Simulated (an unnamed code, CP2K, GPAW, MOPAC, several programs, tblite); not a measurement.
Many methods on one cell: RbAgBr2 (ordering on rocksalt)

An ordered 4-atom cell of RbAgBr2 on the rocksalt lattice (P4/mmm), relaxed with r2SCAN in the unnamed code, was computed with several methods. Space group P4/mmm (No. 123), tetragonal; conventional cell a = 4.518 Å, c = 6.356 Å, 32.44 Å³ an atom. Around Rb lie 6 Br at 3.18–3.19 Å; around Br lie 2 Rb at 3.18 Å and 4 Ag at 3.19 Å; around Ag lie 6 Br at 3.18–3.19 Å; around Br lie 2 Ag at 3.18 Å and 4 Rb at 3.19 Å. Spin-unpolarised throughout. Whether this structure exists isn't addressed.

```xyz
4
Lattice="4.5180 0.0000 0.0000 0.0000 4.5180 0.0000 0.0000 0.0000 6.3563" Properties=species:S:1:pos:R:3 pbc="T T T"
Rb    0.0000    0.0000    0.0000
Br    0.0000    0.0000    3.1782
Ag    2.2590    2.2590    3.1782
Br    2.2590    2.2590    0.0000
```

Gaps and times are for a single point on this cell; volume and bulk modulus come from each method's own relaxation or energy curve at fixed shape, which is too stiff where a cell has free coordinates or axes. Times are rough, from shared hosts (Arm Neoverse V1), and each method has its own mesh and cell size. A dagger marks a closed or tiny gap in a crystal that DFT finds insulating: a failure of the method or a wrong SCF state. A double dagger marks a value from a curve with shape and coordinates held. GFN1-xTB (tblite): levels, charges or heat of formation failed a check of plausibility, so no values are given. The energy curve of PM7 (MOPAC) is jagged, so its SCF state, and with it the gap, is in doubt. A star marks a curve whose lowest point is an end point. PM6 (MOPAC), PM7 (MOPAC), GFN1-xTB (tblite), GFN2-xTB (tblite) treat a cluster of cells at its zone centre, which samples few k points: where these miss a band edge, the gap comes out too large for that reason alone. Gaps from k meshes are read at a limited set of points (mesh, symmetry points, PBE's band edges), so each method's own least gap may be somewhat smaller. xTB and the PM methods were fitted mostly to molecules, and can miss a solid's gap by electronvolts. Minimal bases can be far off for gaps. GLLB-SC's gap includes the derivative discontinuity. d marks a direct gap, i an indirect one (no mark: not told apart), a dash a value that wasn't computed or didn't pass its checks.

```
                              method              kind  gap (eV)  own volume (Å³/atom)  bulk modulus (GPa)  atoms computed  processor time
light PBE (260 eV and a coarse mesh)  light plane-wave    1.23 i                     –                   –               4           1.4 s
                   GFN1-xTB (tblite)     tight binding         –                     –                   –              32               –
                   GFN2-xTB (tblite)     tight binding      1.31                30.64‡                   –              32               –
                         PM7 (MOPAC)    semi-empirical     0.00†                     –                   –              32               –
                                 PBE         semilocal    1.19 i                 33.71                   –               4           7.1 s
                      PBE/SZV (CP2K)       small basis    0.90 i               35.80*‡                   –               4               –
                         PM6 (MOPAC)    semi-empirical      0.58                     –                   –              32               –
                              r2SCAN         semilocal    1.75 i                 32.44                   –               4            19 s
                     PBE/DZVP (CP2K)       small basis    1.27 i                34.22‡                   –               4               –
              PBE/single zeta (GPAW)       small basis    1.06 i                     –                   –               4               –
                      GLLB-SC (GPAW)   model potential      2.59                     –                   –               4               –
```

Against r2SCAN (1.75 eV) and with closed or daggered gaps left aside, the nearest gap at the points sampled is that of GFN2-xTB (tblite) (-0.44 eV) and the farthest that of PM6 (MOPAC) (-1.17 eV). r2SCAN is only a yardstick of convenience: semilocal gaps usually lie below measured ones, which GLLB-SC and hybrids aim to mend.

Volumes against r2SCAN's: PBE +3.9 %.

The runs are scalar-relativistic, without spin-orbit coupling.
